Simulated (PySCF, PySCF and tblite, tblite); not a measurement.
# C₅H₅FO: telling isomers apart by computed NMR, part 2 of 3

PySCF and tblite. Atoms count from 0. Earlier steps stand in the parts before.

### 10 GFN2-xTB relaxation, isomer C, conformer 1

The job: settings as JSON, then the geometry in Å.

```
{"job": {"xc": "GFN2-xTB", "basis": "xTB", "kind": "relax"}, "charge": 0, "multiplicity": 1}
C      1.930300    -0.147400    -0.132600
C      0.448200    -0.030000    -0.042200
C     -0.412900     1.027400    -0.002400
C     -1.721000     0.482600     0.094700
C     -1.553400    -0.890800     0.143300
F     -2.553200    -1.781500     0.232000
O     -0.233300    -1.205700     0.050100
H      2.333900    -0.650400     0.751200
H      2.208600    -0.715800    -1.022400
H      2.381800     0.843200    -0.192000
H     -0.158700     2.075900    -0.060100
H     -2.669000     0.991800     0.154300
```

Output:

```text
step      E/eV     max force
  0    -599.67903    1.811
  1    -599.73285    1.041
  2    -599.76424    0.592
  3    -599.78225    0.401
  4    -599.78914    0.324
  5    -599.79547    0.186
  6    -599.79899    0.180
  7    -599.80240    0.178
  8    -599.80389    0.160
  9    -599.80452    0.071
 10    -599.80473    0.034
 11    -599.80473    0.034
 12    -599.80482    0.030
 13    -599.80497    0.028
 14    -599.80501    0.021
 15    -599.80506    0.014
 16    -599.80508    0.010
 17    -599.80509    0.009
 18    -599.80510    0.007
 19    -599.80510    0.007
 20    -599.80511    0.009
 21    -599.80512    0.009
 22    -599.80512    0.007
 23    -599.80513    0.006
 24    -599.80513    0.007
 25    -599.80513    0.007
 26    -599.80513    0.006
 27    -599.80514    0.004
 28    -599.80514    0.003
```

The energy fell by 0.126 eV, and the atoms moved 0.05 Å (root mean square).

### 11 Shieldings, isomer C, conformer 1: KT3/pcSseg-1 in water

The job: settings as JSON, then the geometry in Å.

```
{"job": {"xc": "KT3", "basis": "pcSseg-1", "solvent": "water", "kind": "nmr", "pop": false}, "charge": 0, "multiplicity": 1}
C      1.915024    -0.146066    -0.130429
C      0.436160    -0.050816    -0.031258
C     -0.409552     1.015001    -0.006923
C     -1.730081     0.496782     0.101973
C     -1.561753    -0.845796     0.133740
F     -2.447785    -1.831885     0.227443
O     -0.276792    -1.206129     0.055916
H      2.322454    -0.654966     0.742060
H      2.200894    -0.715785    -1.013530
H      2.339953     0.850725    -0.194170
H     -0.137478     2.048820    -0.059380
H     -2.649843     1.039429     0.148531
```

Output:

```text
coarse grid: 10704 points
cycle   1  E = -373.6793923250  dE =  1.192e+00  |g| = 8.126e-01  |ddm| = 3.326e+00
cycle   2  E = -373.4888929944  dE =  1.905e-01  |g| = 1.286e+00  |ddm| = 1.462e+00
cycle   3  E = -373.8011081238  dE = -3.122e-01  |g| = 1.534e-01  |ddm| = 9.440e-01
cycle   4  E = -373.8063999864  dE = -5.292e-03  |g| = 5.419e-02  |ddm| = 1.776e-01
cycle   5  E = -373.8069726210  dE = -5.726e-04  |g| = 2.556e-02  |ddm| = 6.159e-02
cycle   6  E = -373.8071345138  dE = -1.619e-04  |g| = 4.456e-03  |ddm| = 2.473e-02
cycle   7  E = -373.8071384606  dE = -3.947e-06  |g| = 1.989e-03  |ddm| = 4.567e-03
final grid: 105712 points
cycle   8  E = -373.8782639715  dE = -1.573e-04  |g| = 2.865e-02  |ddm| = 8.297e-02
cycle   9  E = -373.8779250194  dE =  3.390e-04  |g| = 5.396e-02  |ddm| = 5.709e-02
cycle  10  E = -373.8783879081  dE = -4.629e-04  |g| = 2.683e-03  |ddm| = 3.917e-02
cycle  11  E = -373.8783892541  dE = -1.346e-06  |g| = 9.438e-04  |ddm| = 2.366e-03
cycle  12  E = -373.8783894136  dE = -1.594e-07  |g| = 2.552e-04  |ddm| = 8.430e-04
cycle  13  E = -373.8783894288  dE = -1.524e-08  |g| = 7.382e-05  |ddm| = 2.711e-04
cycle  14  E = -373.8783894302  dE = -1.391e-09  |g| = 1.499e-05  |ddm| = 7.038e-05
cycle  15  E = -373.8783894302  dE = -4.388e-11  |g| = 6.054e-06  |ddm| = 1.676e-05
converged SCF energy = -373.8783894302

GIAO shielding tensors (ppm)
atom      isotropic    diamagn.    paramagn.     s11        s22        s33       span
  0 C      168.440     246.171     -77.731    156.974    159.283    189.063     32.089
  1 C       47.352     258.370    -211.018    -20.314     65.040     97.330    117.644
  2 C       80.896     251.466    -170.569      7.373     83.565    151.750    144.377
  3 C      104.143     255.339    -151.196     59.564     89.453    163.412    103.848
  4 C       27.857     253.048    -225.191    -26.820     50.938     59.452     86.272
  5 F      283.490     471.534    -188.044    201.467    321.807    327.195    125.728
  6 O       54.267     403.204    -348.937    -45.445     11.194    197.052    242.497
  7 H       29.246      27.846       1.400     25.004     27.235     35.497     10.493
  8 H       29.246      27.837       1.409     25.001     27.242     35.494     10.493
  9 H       29.409      28.833       0.576     25.039     28.494     34.693      9.655
 10 H       25.497      33.712      -8.215     23.266     26.133     27.093      3.827
 11 H       26.168      31.271      -5.103     23.341     26.094     29.069      5.729
```

Run time: 8.6 s. Hardware: 1 thread of Arm Neoverse V2, shared host.

Key values: HOMO -5.23 eV, LUMO -0.45 eV; dipole 2.30 D.

### 12 Single-point energy, isomer C, conformer 1: PBE0/def2-SVP in water

Changed since step 11:

```diff
@@ -1,2 +1,2 @@
-{"job": {"xc": "KT3", "basis": "pcSseg-1", "solvent": "water", "kind": "nmr", "pop": false}, "charge": 0, "multiplicity": 1}
+{"job": {"xc": "PBE0", "basis": "def2-SVP", "solvent": "water", "kind": "sp"}, "charge": 0, "multiplicity": 1}
 C      1.915024    -0.146066    -0.130429
```

Output:

```text
coarse grid: 10704 points
cycle   1  E = -367.7718140617  dE =  1.318e+00  |g| = 6.312e-01  |ddm| = 3.907e+00
cycle   2  E = -367.7180801341  dE =  5.373e-02  |g| = 8.262e-01  |ddm| = 1.138e+00
cycle   3  E = -367.8523647137  dE = -1.343e-01  |g| = 6.352e-02  |ddm| = 6.643e-01
cycle   4  E = -367.8532051978  dE = -8.405e-04  |g| = 2.805e-02  |ddm| = 8.520e-02
cycle   5  E = -367.8533719648  dE = -1.668e-04  |g| = 8.319e-03  |ddm| = 2.853e-02
cycle   6  E = -367.8533858964  dE = -1.393e-05  |g| = 2.638e-03  |ddm| = 8.781e-03
cycle   7  E = -367.8533874628  dE = -1.566e-06  |g| = 4.576e-04  |ddm| = 2.371e-03
final grid: 105712 points
cycle   8  E = -367.9100171992  dE = -1.976e-05  |g| = 9.811e-03  |ddm| = 2.952e-02
cycle   9  E = -367.9099955439  dE =  2.166e-05  |g| = 1.460e-02  |ddm| = 1.778e-02
cycle  10  E = -367.9100367199  dE = -4.118e-05  |g| = 1.367e-03  |ddm| = 1.077e-02
cycle  11  E = -367.9100371497  dE = -4.298e-07  |g| = 2.226e-04  |ddm| = 1.355e-03
cycle  12  E = -367.9100371588  dE = -9.113e-09  |g| = 8.267e-05  |ddm| = 2.816e-04
cycle  13  E = -367.9100371602  dE = -1.415e-09  |g| = 1.593e-05  |ddm| = 7.763e-05
cycle  14  E = -367.9100371603  dE = -5.468e-11  |g| = 5.694e-06  |ddm| = 1.902e-05
converged SCF energy = -367.9100371603
```

Wall time 4.3 s (1 thread of Arm Neoverse V2, shared host).

This run: HOMO -6.26 eV, LUMO 0.59 eV; dipole 2.36 D.

### 13 Boltzmann average, isomer C: properties at KT3/pcSseg-1 in water

The job: settings as JSON, then the geometry in Å.

```
{"job": {"study": "conf", "smiles": "Cc1ccc(F)o1", "search": {"seed": 9350, "n_embed": 45, "ff_keep": 10, "window": 2.5, "nmax": 6, "temps": [250, 298.15, 350], "t_ref": 298.15, "order": 0.001}, "level": {"nmr": {"xc": "KT3", "basis": "pcSseg-1", "solvent": "water"}, "sp": {"xc": "PBE0", "basis": "def2-SVP", "solvent": "water"}}, "kind": "conf"}, "charge": 0, "multiplicity": 1}
C      1.915024    -0.146066    -0.130429
C      0.436160    -0.050816    -0.031258
C     -0.409552     1.015001    -0.006923
C     -1.730081     0.496782     0.101973
C     -1.561753    -0.845796     0.133740
F     -2.447785    -1.831885     0.227443
O     -0.276792    -1.206129     0.055916
H      2.322454    -0.654966     0.742060
H      2.200894    -0.715785    -1.013530
H      2.339953     0.850725    -0.194170
H     -0.137478     2.048820    -0.059380
H     -2.649843     1.039429     0.148531
```

Output:

```text
conformer  sym    E(xTB)   E(DFT)   G(298.15 K)  weight  dipole/D
    1     Cs      0.000    0.000    0.000   1.0000    2.360

mean shielding (ppm) by class
class atoms           250 K   298.15 K      350 K
  0 C  0             168.44     168.44     168.44
  1 C  1             47.352     47.352     47.352
  2 C  2             80.896     80.896     80.896
  3 C  3            104.143    104.143    104.143
  4 C  4             27.857     27.857     27.857
  5 F  5             283.49     283.49     283.49
  6 O  6             54.267     54.267     54.267
  7 H  7,8,9           29.3       29.3       29.3
  8 H  10            25.497     25.497     25.497
  9 H  11            26.168     26.168     26.168
```

The search (ETKDG and KDG, MMFF94s, GFN2-xTB) embedded 45 structures, kept 1 distinct ones after the force field and 1 after xTB; 1 was carried on (window 2.5 kcal/mol at the search's own energies). Energies: PBE0/def2-SVP in water with D3(BJ).

The conformers at 298 K:

```
no.  group  mirror pair  ΔE xTB  ΔE DFT    ΔG  weight (%)  μ (D)     A, B, C (GHz)
  1     Cs           no    0.00    0.00  0.00       100.0   2.36  6.56, 2.14, 1.63
```

Energies in kcal/mol. ΔG holds xTB vibrations and rotation, symmetry numbers and mirror pairs.

Shifts against references run at the same level ($^{1}$H TMS 31.74, $^{13}$C TMS 185.6 ppm of shielding), by class of atoms, at 298 K:

```
     atoms                                          environment    average
        C4                     aromatic carbon bearing fluorine      157.7
        C1  substituted aromatic carbon next to the ring oxygen      138.2
        C2                                          aromatic CH      104.7
        C3                                          aromatic CH       81.4
        C0                    methyl carbon on an aromatic ring       17.1
       H10                           hydrogen on an aromatic CH       6.24
       H11                           hydrogen on an aromatic CH       5.57
H7, H8, H9      hydrogen on a methyl carbon on an aromatic ring       2.44
        F5                                        aryl fluorine  283.5 (σ)
        O6                                 aromatic ring oxygen   54.3 (σ)
```

Effective distances for nuclear Overhauser effects, ⟨r⁻⁶⟩^(−1/6) over all pairs of two classes (Å): H10···H11 2.72; H7···H10 3.16.

### 14 GFN2-xTB relaxation, isomer D, conformer 1

The job: settings as JSON, then the geometry in Å.

```
{"job": {"xc": "GFN2-xTB", "basis": "xTB", "kind": "relax"}, "charge": 0, "multiplicity": 1}
C      1.921900     0.181800    -0.022000
C      0.437900     0.059600    -0.016800
C     -0.406700    -1.026800     0.072500
C     -1.708000    -0.464900     0.027800
F     -2.855000    -1.157100     0.094200
C     -1.590200     0.885900    -0.058900
O     -0.264700     1.225000    -0.087400
H      2.258600     0.792400     0.831000
H      2.251100     0.664300    -0.943800
H      2.390300    -0.797200     0.048100
H     -0.145100    -2.067100     0.137100
H     -2.288800     1.703600    -0.107700
```

Output:

```text
step      E/eV     max force
  0    -599.73738    1.304
  1    -599.76324    0.387
  2    -599.76844    0.181
  3    -599.77056    0.097
  4    -599.77140    0.069
  5    -599.77178    0.061
  6    -599.77226    0.051
  7    -599.77249    0.041
  8    -599.77275    0.044
  9    -599.77303    0.044
 10    -599.77332    0.049
 11    -599.77353    0.035
 12    -599.77353    0.035
 13    -599.77363    0.030
 14    -599.77385    0.035
 15    -599.77390    0.028
 16    -599.77397    0.024
 17    -599.77403    0.023
 18    -599.77407    0.018
 19    -599.77411    0.015
 20    -599.77414    0.023
 21    -599.77418    0.024
 22    -599.77423    0.022
 23    -599.77426    0.012
 24    -599.77428    0.009
 25    -599.77429    0.008
 26    -599.77429    0.006
 27    -599.77430    0.004
 28    -599.77430    0.002
```

Gain 0.037 eV; displacement 0.02 Å root mean square.

### 15 Shieldings, isomer D, conformer 1: KT3/pcSseg-1 in water

The job: settings as JSON, then the geometry in Å.

```
{"job": {"xc": "KT3", "basis": "pcSseg-1", "solvent": "water", "kind": "nmr", "pop": false}, "charge": 0, "multiplicity": 1}
C      1.920659     0.175213    -0.020443
C      0.437976     0.078702    -0.009440
C     -0.393115    -1.000386     0.067443
C     -1.701675    -0.460728     0.035070
F     -2.840571    -1.159631     0.087382
C     -1.587062     0.891165    -0.058278
O     -0.280780     1.217970    -0.085094
H      2.267017     0.776398     0.818974
H      2.261762     0.653115    -0.937613
H      2.353242    -0.817752     0.047997
H     -0.126664    -2.033601     0.137250
H     -2.309592     1.678848    -0.109273
```

Output:

```text
coarse grid: 10704 points
cycle   1  E = -373.7023295656  dE =  1.153e+00  |g| = 7.405e-01  |ddm| = 3.299e+00
cycle   2  E = -373.5534008764  dE =  1.489e-01  |g| = 1.182e+00  |ddm| = 1.488e+00
cycle   3  E = -373.7914970640  dE = -2.381e-01  |g| = 2.194e-01  |ddm| = 9.739e-01
cycle   4  E = -373.8014627946  dE = -9.966e-03  |g| = 6.067e-02  |ddm| = 1.963e-01
cycle   5  E = -373.8021269828  dE = -6.642e-04  |g| = 2.592e-02  |ddm| = 6.731e-02
cycle   6  E = -373.8022874622  dE = -1.605e-04  |g| = 4.291e-03  |ddm| = 2.583e-02
cycle   7  E = -373.8022907579  dE = -3.296e-06  |g| = 2.045e-03  |ddm| = 5.189e-03
final grid: 105712 points
cycle   8  E = -373.8744824398  dE = -1.794e-04  |g| = 2.676e-02  |ddm| = 7.463e-02
cycle   9  E = -373.8741681425  dE =  3.143e-04  |g| = 5.070e-02  |ddm| = 5.558e-02
cycle  10  E = -373.8745875843  dE = -4.194e-04  |g| = 4.612e-03  |ddm| = 3.971e-02
cycle  11  E = -373.8745923154  dE = -4.731e-06  |g| = 8.481e-04  |ddm| = 3.806e-03
cycle  12  E = -373.8745924411  dE = -1.258e-07  |g| = 1.270e-04  |ddm| = 7.199e-04
cycle  13  E = -373.8745924438  dE = -2.679e-09  |g| = 6.672e-05  |ddm| = 1.494e-04
cycle  14  E = -373.8745924449  dE = -1.080e-09  |g| = 1.572e-05  |ddm| = 6.252e-05
cycle  15  E = -373.8745924450  dE = -5.150e-11  |g| = 7.498e-06  |ddm| = 1.828e-05
converged SCF energy = -373.8745924450

GIAO shielding tensors (ppm)
atom      isotropic    diamagn.    paramagn.     s11        s22        s33       span
  0 C      168.081     246.670     -78.589    156.067    159.248    188.927     32.861
  1 C       39.155     258.854    -219.699    -20.608     37.218    100.855    121.463
  2 C       88.795     254.405    -165.610     25.414     88.540    152.431    127.017
  3 C       30.105     256.255    -226.150    -15.722     36.660     69.376     85.098
  4 F      342.712     472.181    -129.469    282.090    316.689    429.359    147.269
  5 C       64.934     253.444    -188.510     16.237     62.217    116.348    100.110
  6 O       68.521     399.111    -330.591    -69.119     20.946    253.734    322.853
  7 H       29.233      27.920       1.313     25.162     27.173     35.364     10.202
  8 H       29.233      27.910       1.323     25.165     27.167     35.367     10.202
  9 H       29.367      28.901       0.466     24.782     28.655     34.662      9.880
 10 H       25.490      33.503      -8.012     23.381     26.067     27.022      3.641
 11 H       24.228      30.287      -6.059     21.982     25.022     25.680      3.698
```

Wall time 8.5 s (1 thread of Arm Neoverse V2, shared host).

This run: HOMO -5.40 eV, LUMO -0.61 eV; dipole 2.06 D.

### 16 Single-point energy, isomer D, conformer 1: PBE0/def2-SVP in water

Changed since step 15:

```diff
@@ -1,2 +1,2 @@
-{"job": {"xc": "KT3", "basis": "pcSseg-1", "solvent": "water", "kind": "nmr", "pop": false}, "charge": 0, "multiplicity": 1}
+{"job": {"xc": "PBE0", "basis": "def2-SVP", "solvent": "water", "kind": "sp"}, "charge": 0, "multiplicity": 1}
 C      1.920659     0.175213    -0.020443
```

Output:

```text
coarse grid: 10704 points
cycle   1  E = -367.7920045803  dE =  1.278e+00  |g| = 5.453e-01  |ddm| = 3.914e+00
cycle   2  E = -367.7638247600  dE =  2.818e-02  |g| = 6.869e-01  |ddm| = 9.611e-01
cycle   3  E = -367.8458526171  dE = -8.203e-02  |g| = 9.693e-02  |ddm| = 5.466e-01
cycle   4  E = -367.8475402968  dE = -1.688e-03  |g| = 3.740e-02  |ddm| = 1.030e-01
cycle   5  E = -367.8478340769  dE = -2.938e-04  |g| = 9.275e-03  |ddm| = 3.903e-02
cycle   6  E = -367.8478524370  dE = -1.836e-05  |g| = 2.590e-03  |ddm| = 1.120e-02
cycle   7  E = -367.8478538982  dE = -1.461e-06  |g| = 5.573e-04  |ddm| = 2.780e-03
final grid: 105712 points
cycle   8  E = -367.9053707721  dE = -2.021e-05  |g| = 1.001e-02  |ddm| = 3.084e-02
cycle   9  E = -367.9053483266  dE =  2.245e-05  |g| = 1.500e-02  |ddm| = 1.832e-02
cycle  10  E = -367.9053908381  dE = -4.251e-05  |g| = 1.428e-03  |ddm| = 1.105e-02
cycle  11  E = -367.9053912989  dE = -4.608e-07  |g| = 2.420e-04  |ddm| = 1.406e-03
cycle  12  E = -367.9053913104  dE = -1.146e-08  |g| = 8.093e-05  |ddm| = 3.283e-04
cycle  13  E = -367.9053913118  dE = -1.371e-09  |g| = 1.360e-05  |ddm| = 8.475e-05
cycle  14  E = -367.9053913118  dE = -4.320e-11  |g| = 4.408e-06  |ddm| = 1.772e-05
converged SCF energy = -367.9053913118
```

It took 4.1 s on 1 thread of Arm Neoverse V2, shared host.

This run: HOMO -6.43 eV, LUMO 0.41 eV; dipole 2.11 D.

### 17 Averages, isomer D: properties at KT3/pcSseg-1 in water

The job: settings as JSON, then the geometry in Å.

```
{"job": {"study": "conf", "smiles": "Cc1cc(F)co1", "search": {"seed": 9350, "n_embed": 45, "ff_keep": 10, "window": 2.5, "nmax": 6, "temps": [250, 298.15, 350], "t_ref": 298.15, "order": 0.001}, "level": {"nmr": {"xc": "KT3", "basis": "pcSseg-1", "solvent": "water"}, "sp": {"xc": "PBE0", "basis": "def2-SVP", "solvent": "water"}}, "kind": "conf"}, "charge": 0, "multiplicity": 1}
C      1.920659     0.175213    -0.020443
C      0.437976     0.078702    -0.009440
C     -0.393115    -1.000386     0.067443
C     -1.701675    -0.460728     0.035070
F     -2.840571    -1.159631     0.087382
C     -1.587062     0.891165    -0.058278
O     -0.280780     1.217970    -0.085094
H      2.267017     0.776398     0.818974
H      2.261762     0.653115    -0.937613
H      2.353242    -0.817752     0.047997
H     -0.126664    -2.033601     0.137250
H     -2.309592     1.678848    -0.109273
```

Output:

```text
conformer  sym    E(xTB)   E(DFT)   G(298.15 K)  weight  dipole/D
    1     Cs      0.000    0.000    0.000   1.0000    2.110

mean shielding (ppm) by class
class atoms           250 K   298.15 K      350 K
  0 C  0            168.081    168.081    168.081
  1 C  1             39.155     39.155     39.155
  2 C  2             88.795     88.795     88.795
  3 C  3             30.105     30.105     30.105
  4 F  4            342.712    342.712    342.712
  5 C  5             64.934     64.934     64.934
  6 O  6              68.52      68.52      68.52
  7 H  7,8,9         29.278     29.278     29.278
  8 H  10             25.49      25.49      25.49
  9 H  11            24.228     24.228     24.228
```

The search (ETKDG and KDG, MMFF94s, GFN2-xTB) embedded 45 structures, kept 2 distinct ones after the force field and 1 after xTB; 1 was carried on (window 2.5 kcal/mol at the search's own energies). Energies: PBE0/def2-SVP in water with D3(BJ).

Conformer by conformer (298 K):

```csv
no.,group,mirror pair,ΔE xTB,ΔE DFT,ΔG,weight (%),μ (D),"A, B, C (GHz)"
1,Cs,no,0.00,0.00,0.00,100.0,2.11,"7.39, 1.96, 1.56"
```

Energies in kcal/mol. ΔG holds xTB vibrations and rotation, symmetry numbers and mirror pairs.

Shifts against references run at the same level ($^{1}$H TMS 31.74, $^{13}$C TMS 185.6 ppm of shielding), by class of atoms, at 298 K:

```
     atoms                                          environment    average
        C3                     aromatic carbon bearing fluorine      155.5
        C1  substituted aromatic carbon next to the ring oxygen      146.4
        C5                  aromatic CH next to the ring oxygen      120.6
        C2                                          aromatic CH       96.8
        C0                    methyl carbon on an aromatic ring       17.5
       H11   hydrogen on an aromatic CH next to the ring oxygen       7.51
       H10                           hydrogen on an aromatic CH       6.25
H7, H8, H9      hydrogen on a methyl carbon on an aromatic ring       2.46
        F4                                        aryl fluorine  342.7 (σ)
        O6                                 aromatic ring oxygen   68.5 (σ)
```

Effective distances for nuclear Overhauser effects, ⟨r⁻⁶⟩^(−1/6) over all pairs of two classes (Å): H7···H10 3.17.

### 18 GFN2-xTB relaxation, isomer E, conformer 1

The job: settings as JSON, then the geometry in Å.

```
{"job": {"xc": "GFN2-xTB", "basis": "xTB", "kind": "relax"}, "charge": 0, "multiplicity": 1}
C     -1.726800    -0.223500     0.090300
C     -0.292600     0.064500    -0.022300
C      0.336700     1.247600    -0.343600
O      1.682400     1.130000    -0.346600
C      1.952100    -0.168000     0.013200
C      0.773700    -0.837200     0.207200
F      0.663800    -2.117700     0.556000
H     -1.984300    -0.542700     1.108600
H     -2.326300     0.665400    -0.137100
H     -2.027600    -1.012500    -0.604500
H     -0.043300     2.233100    -0.607900
H      2.993400    -0.439500     0.060600
```

Output:

```text
step      E/eV     max force
  0    -599.66752    1.454
  1    -599.71629    0.349
  2    -599.71953    0.265
  3    -599.72105    0.091
  4    -599.72254    0.068
  5    -599.72283    0.059
  6    -599.72309    0.057
  7    -599.72330    0.045
  8    -599.72345    0.029
  9    -599.72345    0.029
 10    -599.72349    0.020
 11    -599.72353    0.015
 12    -599.72356    0.012
 13    -599.72357    0.008
 14    -599.72358    0.008
 15    -599.72358    0.008
 16    -599.72359    0.006
 17    -599.72359    0.005
 18    -599.72359    0.005
 19    -599.72360    0.004
 20    -599.72360    0.004
```

The energy fell by 0.056 eV, and the atoms moved 0.02 Å (root mean square).

[end of part 2 of 3]
